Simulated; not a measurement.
**MoTe2: the cell at several levels of theory**

Aim: relax a MoTe2 bilayer, stacking AB' with PBE-D3(BJ), r2SCAN+rVV10 and PBE-D4 and see how far the functionals disagree on the cell. This is a trial cell built on a prototype, not taken from a measured structure, and it needn't be the compound's ground state.

Program: an electronic-structure code. PAW datasets, plane waves, zero pressure. Computed, not measured; no magnetism was allowed, and the structure may never have been made.

### 1 The system as given

In-plane lattice: a = 3.961 Å, b = 3.961 Å, γ = 120.0°; thickness between the outer nuclei 10.87 Å. Mo has 6 Te at 2.99 Å; Te has 3 Mo at 2.99 Å and 1 Te at 3.13 Å; Te has 3 Mo at 2.99 Å.

Structure file:

```xyz
6
Lattice="3.9606 0.0000 0.0000 -1.9803 3.4300 0.0000 0.0000 0.0000 28.0000" Properties=species:S:1:pos:R:3 pbc="T T F"
Mo    0.0000    2.2867   10.5000
Te    1.9803    1.1433   12.4335
Te    1.9803    1.1433    8.5664
Mo    0.0000    0.0000   17.5000
Te    1.9803    1.1433   19.4336
Te    1.9803    1.1433   15.5665
```
Periodic in the plane only; c spans the vacuum.

### 2 PBE-D3(BJ): cell and atoms

Input file input.yaml:

```yaml
crystal:
  lattice:
    - [3.96064994, 0.0, 0.0]
    - [-1.98032497, 3.4300234635, 0.0]
    - [0.0, 0.0, 28.0]
  atoms:
    - { symbol: Mo, position: [0.3333333333, 0.6666666667, 0.37499837] }
    - { symbol: Te, position: [0.6666666667, 0.3333333333, 0.4440535714] }
    - { symbol: Te, position: [0.6666666667, 0.3333333333, 0.3059431686] }
    - { symbol: Mo, position: [0.0, 0.0, 0.62500163] }
    - { symbol: Te, position: [0.6666666667, 0.3333333333, 0.6940568314] }
    - { symbol: Te, position: [0.6666666667, 0.3333333333, 0.5559464286] }
  periodic: [true, true, false]
kpoints:
  mp_grid: { grid: [6, 6, 1] }
hamiltonian:
  xc: pbe
  dispersion: d3bj
scf:
  occupations: { method: fermi_dirac, width: 0.02 }
relax:
  f_tol: 0.005
  cell: {}
```

On the command line:

```bash
$ dft run input.yaml --threads 4 --pin off --max-ram 5529MiB --backend cpu --events-out ev --progress --plain --runs-dir out
```

The program printed:

```text
Warning: crystal.periodic: the lattice vector that does not repeat stood 0.000° off the slab's normal, 28.000 Å along it as the deck builds it. The run solves the slab on a vector along the normal, 45.534 Å long, with every atom where it was (on the deck's vector they left 17.13 Å outside them, and the widest stretch free of ions among them is 3.13 Å). A fractional position that the run reports is one of the run's cell, which starts as this one, and not of the deck's: it goes into a deck with that cell's vectors. The slab on that cell runs as it stands in a deck that lists each atom with its symbol and moment, types crystal.periodic and leaves out crystal.checkpoint, crystal.saddle_side, crystal.structure_sha256, crystal.space_group, crystal.setting, crystal.reduce_to_primitive, crystal.supercell, crystal.defects and each atom's wyckoff. Where those keys changed the vectors of the plane, lay the indices of each lattice_plane and lattice_line anew on these rows. Along the normal they count this vector already. An outside_sphere can name other atoms there (type this run's as sites). In the order of the run's atom list the slab is: crystal.lattice: [[3.96064994, 0.0, 0.0], [-1.98032497, 3.4300234635, 0.0], [0.0, -0.0, 45.534365116800004]]; position: [0.3333333332999999, 0.6666666666999999, 0.23059406523109768]; position: [0.6666666667, 0.3333333332999999, 0.2730575021153118]; position: [0.6666666667, 0.3333333332999999, 0.18813062834688352]; position: [0.0, 0.0, 0.3843261149048791]; position: [0.6666666667, 0.3333333332999999, 0.4267895517890932]; position: [0.6666666667, 0.3333333332999999, 0.34186267802066495];
Warning: RAYON_NUM_THREADS=4 ignored (pool sized by the plan → 4); use --threads N
crystal.periodic: the lattice vector that does not repeat stood 0.000° off the slab's normal, 28.000 Å along it as the deck builds it. The run solves the slab on a vector along the normal, 45.534 Å long, with every atom where it was (on the deck's vector they left 17.13 Å outside them, and the widest stretch free of ions among them is 3.13 Å). A fractional position that the run reports is one of the run's cell, which starts as this one, and not of the deck's: it goes into a deck with that cell's vectors. The slab on that cell runs as it stands in a deck that lists each atom with its symbol and moment, types crystal.periodic and leaves out crystal.checkpoint, crystal.saddle_side, crystal.structure_sha256, crystal.space_group, crystal.setting, crystal.reduce_to_primitive, crystal.supercell, crystal.defects and each atom's wyckoff. Where those keys changed the vectors of the plane, lay the indices of each lattice_plane and lattice_line anew on these rows. Along the normal they count this vector already. An outside_sphere can name other atoms there (type this run's as sites). In the order of the run's atom list the slab is: crystal.lattice: [[3.96064994, 0.0, 0.0], [-1.98032497, 3.4300234635, 0.0], [0.0, -0.0, 45.534365116800004]]; position: [0.3333333332999999, 0.6666666666999999, 0.23059406523109768]; position: [0.6666666667, 0.3333333332999999, 0.2730575021153118]; position: [0.6666666667, 0.3333333332999999, 0.18813062834688352]; position: [0.0, 0.0, 0.3843261149048791]; position: [0.6666666667, 0.3333333332999999, 0.4267895517890932]; position: [0.6666666667, 0.3333333332999999, 0.34186267802066495];
Engine: dft, aarch64-unknown-linux-gnu
Pseudopotentials: kind: paw
Pseudopotential: Mo, paw, valence charge 14, recommended cutoff 420 eV (normal), Mo.paw
Pseudopotential: Te, paw, valence charge 16, recommended cutoff 420 eV (normal), Te.paw
Functional definition: PBE
  parameter kappa = 0.804
  parameter beta = 0.06672455060314922
  exchange = pbe_x(kappa = kappa, mu = beta*pi^2/3)
  correlation = pbe_c(beta = beta)
Crystal: 6 atoms, lattice volume = 618.590 Å³
Basis set: ecut = 420 eV, 12249 PW (Γ), exchange–correlation on 54×54×640 points (8 copies of the dense FFT grid, shifted against one another)
Bands: 56, of which v1, the nominal top of the filled ones, is band 46 counted from 1 (45 counted from 0)
Symmetry: 12 space group operations
Space group: P-3m1 (ITA 164), of the structure as read, at distance tolerance 8.5e-5 Å
k-points: 7 of 36
Non-local potential: Mo, projectors of the file, l = 0: 3, l = 1: 2, l = 2: 2, l = 3: 1
Non-local potential: Te, projectors of the file, l = 0: 2, l = 1: 2, l = 2: 2, l = 3: 2
PAW form: soft (Blöchl's): semilocal exchange-correlation on the pseudo side does not see the compensation charge
PAW one-centre angular grid: Mo, 590 points (default); XC on 64 Gauss nodes
PAW one-centre angular grid: Te, 590 points (default); XC on 64 Gauss nodes
Initial density: superposition of atomic densities (neutral atoms: chi_scale 0, normalization atom), corrected by the library's trained network
Initial wavefunctions: pseudopotential atomic-orbital guess
Functional: x = pbe(κ = 0.804, μ = 0.2195149727645171), c = pbe(β = 0.06672455060314922)
SCF iter   1: F=—  HF=-37832.826203 eV  |F-HF|=—  |Δ(HF+E_count)|=         —  Δρ=2.22e-3  dr2=4.02e-2  ethr=1.77e-3  ⟨swp⟩=14.3  Hψ=2305  notcnv=0
preconditioner: auto → LDOS  [insulator: Δε(μ)=0.344 eV  Ē_g=5.958 eV  σ=0.020 eV  W_gap=0.77  n_scr=94 (ndim 8)  ℏωp=9.0 eV  f_vac=0.678  D(μ)=2.19/eV (n_scr^D=10)  ε∞_Penn≈3.3  β→1.0]
SCF iter   2: F=—  HF=-37832.852000 eV  |F-HF|=—  |Δ(HF+E_count)|=   2.58e-2  Δρ=1.77e-3  dr2=2.16e-1  ethr=4.37e-5  ⟨swp⟩=4.7  Hψ=908  notcnv=0  defer=12
SCF iter   3: F=—  HF=-37832.837605 eV  |F-HF|=—  |Δ(HF+E_count)|=   1.44e-2  Δρ=5.45e-4  dr2=1.91e-2  ethr=4.37e-5  ⟨swp⟩=3.9  Hψ=626  notcnv=0  defer=12
SCF iter   4: F=—  HF=-37832.837940 eV  |F-HF|=—  |Δ(HF+E_count)|=   3.36e-4  Δρ=8.39e-4  dr2=2.15e-2  ethr=2.07e-5  ⟨swp⟩=3.1  Hψ=623  notcnv=0  defer=12
SCF iter   5: F=—  HF=-37832.836431 eV  |F-HF|=—  |Δ(HF+E_count)|=   1.51e-3  Δρ=2.87e-4  dr2=2.74e-3  ethr=2.07e-5  ⟨swp⟩=1.7  Hψ=408  notcnv=0  defer=12
SCF iter   6: F=—  HF=-37832.836276 eV  |F-HF|=—  |Δ(HF+E_count)|=   1.55e-4  Δρ=4.31e-5  dr2=3.19e-5  ethr=2.98e-6  ⟨swp⟩=2.0  Hψ=492  notcnv=0  defer=12
SCF iter   7: F=—  HF=-37832.836397 eV  |F-HF|=—  |Δ(HF+E_count)|=   1.21e-4  Δρ=9.39e-6  dr2=1.26e-6  ethr=3.47e-8  ⟨swp⟩=3.0  Hψ=593  notcnv=0  defer=12
SCF iter   8: F=-37832.836398 eV  HF=-37832.836398 eV  |F-HF|=3.17e-7  |Δ(HF+E_count)|=   8.20e-7  Δρ=2.91e-6  dr2=6.26e-8  ethr=1.09e-10  ⟨swp⟩=5.1  Hψ=2048  notcnv=0
SCF 1 converged in 8 iterations: F = -37832.836398 eV  dr2 = 6.26e-8
relax step   1: F+E_penalty+E_count = -37832.83639837 eV  Δ(F+E_penalty+E_count) = +0.000e0 eV  max|allowed force component| = 3.056e0 eV/Å  Δτ_max = 0.0000 Å  P = -21.547 N/m  Ω = 618.590 Å³  fix = [c, alpha, beta]  reactions: c -0.000 N/m  (8 SCF iters, dr2 threshold 1.00e-7 eV, accepted)
Crystal: 6 atoms, lattice volume = 593.841 Å³
Basis set: ecut = 420 eV, 11709 PW (Γ), exchange–correlation on 54×54×640 points (8 copies of the dense FFT grid, shifted against one another)
Initial density: handed on by an earlier stage of this run
Initial wavefunctions: those handed on with the density
iter 1 solved again at ethr=3.77e-4 eV; its pass at ethr=3.10e-3 eV (dr2=3.47e-1 eV) is discarded
SCF iter   1: F=—  HF=-37834.931783 eV  |F-HF|=—  |Δ(HF+E_count)|=         —  Δρ=5.74e-3  dr2=3.53e-1  ethr=3.77e-4  ⟨swp⟩=2.7  Hψ=2654  notcnv=0
preconditioner: auto → LDOS  [insulator: Δε(μ)=0.112 eV  Ē_g=6.480 eV  σ=0.020 eV  W_gap=0.72  n_scr=94 (ndim 8)  ℏωp=9.1 eV  f_vac=0.685  D(μ)=2.33/eV (n_scr^D=12)  ε∞_Penn≈3.0  β→1.0]
SCF iter   2: F=—  HF=-37835.129235 eV  |F-HF|=—  |Δ(HF+E_count)|=   1.97e-1  Δρ=9.80e-3  dr2=2.25e0  ethr=3.77e-4  ⟨swp⟩=4.9  Hψ=780  notcnv=0  defer=2  recentre
SCF iter   3: F=—  HF=-37834.913656 eV  |F-HF|=—  |Δ(HF+E_count)|=   2.16e-1  Δρ=3.55e-3  dr2=2.57e-1  ethr=3.77e-4  ⟨swp⟩=4.0  Hψ=802  notcnv=0  defer=13
SCF iter   4: F=—  HF=-37834.891323 eV  |F-HF|=—  |Δ(HF+E_count)|=   2.23e-2  Δρ=8.18e-4  dr2=1.99e-2  ethr=2.80e-4  ⟨swp⟩=3.0  Hψ=564  notcnv=0  defer=13
SCF iter   5: F=—  HF=-37834.889373 eV  |F-HF|=—  |Δ(HF+E_count)|=   1.95e-3  Δρ=3.35e-4  dr2=4.29e-4  ethr=2.17e-5  ⟨swp⟩=3.0  Hψ=665  notcnv=0  defer=13
SCF iter   6: F=—  HF=-37834.889600 eV  |F-HF|=—  |Δ(HF+E_count)|=   2.27e-4  Δρ=7.95e-5  dr2=2.23e-5  ethr=4.66e-7  ⟨swp⟩=3.3  Hψ=722  notcnv=0  defer=13
SCF iter   7: F=—  HF=-37834.889618 eV  |F-HF|=—  |Δ(HF+E_count)|=   1.80e-5  Δρ=1.88e-5  dr2=2.61e-6  ethr=2.43e-8  ⟨swp⟩=3.1  Hψ=726  notcnv=0  defer=13
SCF iter   8: F=-37834.889620 eV  HF=-37834.889620 eV  |F-HF|=7.06e-7  |Δ(HF+E_count)|=   1.62e-6  Δρ=6.39e-6  dr2=1.17e-7  ethr=6.52e-10  ⟨swp⟩=6.9  Hψ=1694  notcnv=0
SCF 2 converged in 8 iterations: F = -37834.889620 eV  dr2 = 1.17e-7
relax step   2: F+E_penalty+E_count = -37834.88962034 eV  Δ(F+E_penalty+E_count) = -2.053e0 eV  max|allowed force component| = 9.381e-1 eV/Å  Δτ_max = 0.1951 Å  P = -17.257 N/m  Ω = 593.841 Å³  energy of the carried Pulay correction = +1.033e-3 eV  fix = [c, alpha, beta]  reactions: c -0.000 N/m  (8 SCF iters, dr2 threshold 6.00e-7 eV, accepted)
Crystal: 6 atoms, lattice volume = 536.225 Å³
Basis set: ecut = 420 eV, 10473 PW (Γ), exchange–correlation on 54×54×640 points (8 copies of the dense FFT grid, shifted against one another)
iter 1 solved again at ethr=2.66e-4 eV; its pass at ethr=3.10e-3 eV (dr2=2.45e-1 eV) is discarded
SCF iter   1: F=—  HF=-37835.613527 eV  |F-HF|=—  |Δ(HF+E_count)|=         —  Δρ=3.68e-3  dr2=2.46e-1  ethr=2.66e-4  ⟨swp⟩=3.4  Hψ=2608  notcnv=0
preconditioner: auto → LDOS  [insulator: Δε(μ)=0.272 eV  Ē_g=7.104 eV  σ=0.020 eV  W_gap=0.78  n_scr=70 (ndim 8)  ℏωp=9.6 eV  f_vac=0.685  D(μ)=2.20/eV (n_scr^D=12)  ε∞_Penn≈2.8  β→1.0]
SCF iter   2: F=—  HF=-37835.958374 eV  |F-HF|=—  |Δ(HF+E_count)|=   3.45e-1  Δρ=1.07e-2  dr2=3.21e0  ethr=2.66e-4  ⟨swp⟩=6.3  Hψ=1100  notcnv=0  defer=2  recentre
SCF iter   3: F=—  HF=-37835.594336 eV  |F-HF|=—  |Δ(HF+E_count)|=   3.64e-1  Δρ=1.88e-3  dr2=1.18e-1  ethr=2.66e-4  ⟨swp⟩=4.7  Hψ=932  notcnv=0  defer=22
SCF iter   4: F=—  HF=-37835.583885 eV  |F-HF|=—  |Δ(HF+E_count)|=   1.05e-2  Δρ=7.36e-4  dr2=1.95e-3  ethr=1.28e-4  ⟨swp⟩=3.1  Hψ=556  notcnv=0  defer=22
SCF iter   5: F=—  HF=-37835.584406 eV  |F-HF|=—  |Δ(HF+E_count)|=   5.20e-4  Δρ=2.09e-4  dr2=2.34e-4  ethr=2.12e-6  ⟨swp⟩=3.1  Hψ=829  notcnv=0  defer=22
SCF iter   6: F=—  HF=-37835.584463 eV  |F-HF|=—  |Δ(HF+E_count)|=   5.70e-5  Δρ=7.31e-5  dr2=1.71e-5  ethr=2.55e-7  ⟨swp⟩=3.1  Hψ=793  notcnv=0  defer=22
SCF iter   7: F=—  HF=-37835.584472 eV  |F-HF|=—  |Δ(HF+E_count)|=   9.70e-6  Δρ=1.87e-5  dr2=1.96e-6  ethr=1.86e-8  ⟨swp⟩=3.9  Hψ=866  notcnv=0  defer=22
SCF iter   8: F=-37835.584474 eV  HF=-37835.584474 eV  |F-HF|=6.81e-7  |Δ(HF+E_count)|=   1.19e-6  Δρ=6.03e-6  dr2=1.92e-7  ethr=6.52e-10  ⟨swp⟩=6.7  Hψ=1670  notcnv=0
SCF 3 converged in 8 iterations: F = -37835.584474 eV  dr2 = 1.92e-7
relax step   3: F+E_penalty+E_count = -37835.58447422 eV  Δ(F+E_penalty+E_count) = -6.949e-1 eV  max|allowed force component| = 6.724e-1 eV/Å  Δτ_max = 0.0602 Å  P = -6.641 N/m  Ω = 536.225 Å³  energy of the carried Pulay correction = +3.610e-3 eV  fix = [c, alpha, beta]  reactions: c -0.000 N/m  (8 SCF iters, dr2 threshold 6.00e-7 eV, accepted)
[... 13 lines left out ...]
relax step   4: F+E_penalty+E_count = -37836.00991201 eV  Δ(F+E_penalty+E_count) = -4.254e-1 eV  max|allowed force component| = 1.689e-1 eV/Å  Δτ_max = 0.1943 Å  P = -2.148 N/m  Ω = 497.471 Å³  energy of the carried Pulay correction = +5.494e-3 eV  fix = [c, alpha, beta]  reactions: c -0.000 N/m  (8 SCF iters, dr2 threshold 6.00e-7 eV, accepted)
[... 13 lines left out ...]
relax step   5: F+E_penalty+E_count = -37836.06980434 eV  Δ(F+E_penalty+E_count) = -5.989e-2 eV  max|allowed force component| = 4.526e-2 eV/Å  Δτ_max = 0.1943 Å  P = +0.071 N/m  Ω = 483.204 Å³  energy of the carried Pulay correction = +6.221e-3 eV  fix = [c, alpha, beta]  reactions: c +0.000 N/m  (8 SCF iters, dr2 threshold 6.00e-7 eV, accepted)
[... 12 lines left out ...]
relax step   6: F+E_penalty+E_count = -37836.06999359 eV  Δ(F+E_penalty+E_count) = -1.893e-4 eV  max|allowed force component| = 1.318e-2 eV/Å  Δτ_max = 0.0095 Å  P = -0.048 N/m  Ω = 483.043 Å³  energy of the carried Pulay correction = +6.230e-3 eV  fix = [c, alpha, beta]  reactions: c -0.000 N/m  (8 SCF iters, dr2 threshold 1.28e-7 eV, accepted)
[... 11 lines left out ...]
relax step   7: F+E_penalty+E_count = -37836.07001460 eV  Δ(F+E_penalty+E_count) = -2.101e-5 eV  max|allowed force component| = 1.097e-3 eV/Å  Δτ_max = 0.0022 Å  P = +0.000 N/m  Ω = 483.065 Å³  energy of the carried Pulay correction = +6.228e-3 eV  fix = [c, alpha, beta]  reactions: c +0.000 N/m  (7 SCF iters, dr2 threshold 1.09e-8 eV, accepted)
Basis set: ecut = 420 eV, 9387 PW (Γ), exchange–correlation on 48×48×640 points (8 copies of the dense FFT grid, shifted against one another)
Initial wavefunctions: pseudopotential atomic-orbital guess (no wavefunctions were taken with the density)
iter 1 solved again at ethr=4.86e-7 eV; its pass at ethr=3.10e-3 eV (dr2=4.47e-4 eV) is discarded
SCF iter   1: F=—  HF=-37836.065167 eV  |F-HF|=—  |Δ(HF+E_count)|=         —  Δρ=1.29e-4  dr2=1.01e-5  ethr=4.86e-7  ⟨swp⟩=6.4  Hψ=4205  notcnv=0
SCF iter   2: F=—  HF=-37836.065175 eV  |F-HF|=—  |Δ(HF+E_count)|=   8.56e-6  Δρ=6.41e-5  dr2=2.55e-6  ethr=1.10e-8  ⟨swp⟩=2.6  Hψ=734  notcnv=0
SCF iter   3: F=—  HF=-37836.065284 eV  |F-HF|=—  |Δ(HF+E_count)|=   1.09e-4  Δρ=1.59e-5  dr2=2.11e-6  ethr=2.77e-9  ⟨swp⟩=3.0  Hψ=837  notcnv=0
SCF iter   4: F=—  HF=-37836.065284 eV  |F-HF|=—  |Δ(HF+E_count)|=   8.33e-8  Δρ=7.99e-6  dr2=5.08e-7  ethr=2.29e-9  ⟨swp⟩=3.0  Hψ=537  notcnv=0
SCF iter   5: F=—  HF=-37836.065284 eV  |F-HF|=—  |Δ(HF+E_count)|=   7.36e-9  Δρ=2.32e-6  dr2=3.01e-8  ethr=5.52e-10  ⟨swp⟩=2.7  Hψ=546  notcnv=0
SCF iter   6: F=—  HF=-37836.065284 eV  |F-HF|=—  |Δ(HF+E_count)|=   1.89e-9  Δρ=4.48e-7  dr2=2.27e-9  ethr=3.27e-11  ⟨swp⟩=3.0  Hψ=663  notcnv=0
SCF iter   7: F=—  HF=-37836.065284 eV  |F-HF|=—  |Δ(HF+E_count)|=  3.06e-10  Δρ=1.48e-7  dr2=1.13e-9  ethr=2.47e-12  ⟨swp⟩=3.3  Hψ=771  notcnv=0
SCF iter   8: F=—  HF=-37836.065284 eV  |F-HF|=—  |Δ(HF+E_count)|=  2.98e-10  Δρ=4.92e-8  dr2=1.38e-11  ethr=1.23e-12  ⟨swp⟩=2.1  Hψ=477  notcnv=0
SCF iter   9: F=-37836.065284 eV  HF=-37836.065284 eV  |F-HF|=3.13e-10  |Δ(HF+E_count)|=  1.09e-10  Δρ=1.78e-8  dr2=3.41e-12  ethr=1.00e-12  ⟨swp⟩=9.6  Hψ=2227  notcnv=0
SCF 8 converged in 9 iterations: F = -37836.065284 eV  dr2 = 3.41e-12
relax step   8: F+E_penalty+E_count = -37836.06528377 eV  Δ(F+E_penalty+E_count) = +4.731e-3 eV  max|allowed force component| = 1.838e-3 eV/Å  Δτ_max = 0.0000 Å  P = -0.021 N/m  Ω = 483.065 Å³  fix = [c, alpha, beta]  reactions: c -0.000 N/m  stress off target by 2.12e-2 N/m on what of the cell is left free  SCF on the basis re-selected at this cell (its energy is not comparable with the rows above)  (9 SCF iters)
basis re-selected at this cell: Δ(F+E_penalty+E_count) = +4.731e-3 eV, ΔP = -0.021 N/m vs the last step (what re-selecting the basis moved, of the pressure what is left beyond the Pulay correction that the steps carried, after the strain that the cell walked since its last selection, with what the two solves' SCF thresholds leave and, on support functions, any second-order correction that the steps lacked; it is no measure of the basis error at this ecutwfc). The dense FFT grid was sized anew with the basis: this SCF ran on 24×24×320 points, the steps before it on 27×27×320, so part of this shift can come from that change (see relax.cell in the input reference). This SCF's stress stands 2.12e-2 N/m from its target on what of the cell is left free (relax.cell.stress_2d_tol is 5.00e-2 N/m) and its largest allowed force component is 1.84e-3 eV/Å (relax.f_tol is 5.00e-3 eV/Å): within both
SCF converged after 9 iterations
Free energy (F): -37836.065284 eV
Harris-Foulkes:  -37836.065284 eV  (|F-HF|=3.13e-10)
Internal energy: -37836.065284 eV  (E = F + TS)
E sigma→0 (E₀):  -37836.065284 eV
Fermi energy:    -4.265504 eV
--- Per-component energies (eV) ---
  E_band       = -2720.169566
  E_kinetic    = 1609.236136
  E_local      = -487420.780342  (includes V_loc(G=0)·N_el)
  E_nonlocal   = -952.649499
  E_hartree    = 243365.562326
  E_xc         = -865.654266
  E_vxc        = -876.695090  (∫ρ·V_xc dr)
  E_paw        = -25053.937026  (= ΣΔE_a)
  E_vpaw       = -1810.404908  (= ΣTr[D̂ρ^β])
  E_aug_tail   = -0.000620  (compensation charges beyond the density's cutoff)
  E_ewald      = 231484.851648
  E_disp       = -2.693642  (pairwise vdW)
  E_smearing   = -0.000000  (= −TS)
  E_closure    = -0.000000  (closes the sum)
  Σ components = -37836.065284   (vs F -37836.065284, Δ=0.00e0)
--- Forces (eV/Å), atoms counted from 1 ---
  atom   1  Mo    -0.00000000    -0.00000000    -0.00013304
  atom   2  Te     0.00000000     0.00000000     0.00183835
  atom   3  Te     0.00000000     0.00000000    -0.00159674
  atom   4  Mo     0.00000000     0.00000000     0.00013304
  atom   5  Te     0.00000000    -0.00000000     0.00159674
  atom   6  Te     0.00000000    -0.00000000    -0.00183835
  max |Σ_I F_I| component: 4.63e-18 eV/Å
--- 2D stress c σ (N/m, compression-positive) ---
       -0.021214       0.000000      -0.000000
       -0.000000      -0.021214      -0.000000
       -0.000000      -0.000000      -0.000000
  P = ½ c Tr σ = -0.0212 N/m
--- Relaxed structure (7 steps of the walk, 7 accepted, 1 SCFs on fresh bases) ---
  F+E_penalty+E_count = -37836.06528377 eV   max|allowed force component| = 1.838e-3 eV/Å   (the final SCF, on the basis selected at the relaxed cell)
  cell:  # Å, volume = 483.0651 Å³
    - [3.499998754612988, -2.8946950079118124e-66, -3.384580549877386e-80]
    - [-1.749999377306494, 3.031087834708745, -1.0608826120196204e-79]
    - [-3.891147383910805e-79, -1.6330020223993737e-78, 45.534365116800004]
  atoms:
    - { symbol: Mo, position: [0.3333333333333333, 0.6666666666666667, 0.2240303402883719] }
    - { symbol: Te, position: [0.6666666666666665, 0.33333333333333326, 0.2639628970160276] }
    - { symbol: Te, position: [0.6666666666666665, 0.33333333333333326, 0.1841159519867987] }
    - { symbol: Mo, position: [-3.4506142743533524e-17, -1.5419764229468874e-17, 0.3908898398476049] }
    - { symbol: Te, position: [0.6666666666666665, 0.33333333333333326, 0.43080422814917796] }
    - { symbol: Te, position: [0.6666666666666665, 0.33333333333333326, 0.3509572831199491] }
```

It took 30 s on 4 threads of Arm Neoverse V1, shared host; peak memory 1.2 GiB.

Ionic steps:

```csv
step,energy change (meV/atom),largest force (eV/Å),area (Å²/atom)
1,0.0,3.0562,2.264
2,-342.2,0.9381,2.174
3,-458.0,0.6724,1.963
4,-528.9,0.1689,1.821
5,-538.9,0.0453,1.769
6,-538.9,0.0132,1.768
7,-538.9,0.0011,1.768
8,-538.1,0.0018,1.768
```

The table lists every geometry solved, with passes on a fresh basis, whose energies don't compare exactly with the rows above.

```
                       before   after    change
                a (Å)   3.961   3.500  -11.63 %
       area (Å²/atom)   2.264   1.768  -21.91 %
shortest distance (Å)   2.995   2.718   -9.24 %
        thickness (Å)  10.867  11.233  +0.366 Å
```

[end of part 1 of 2]
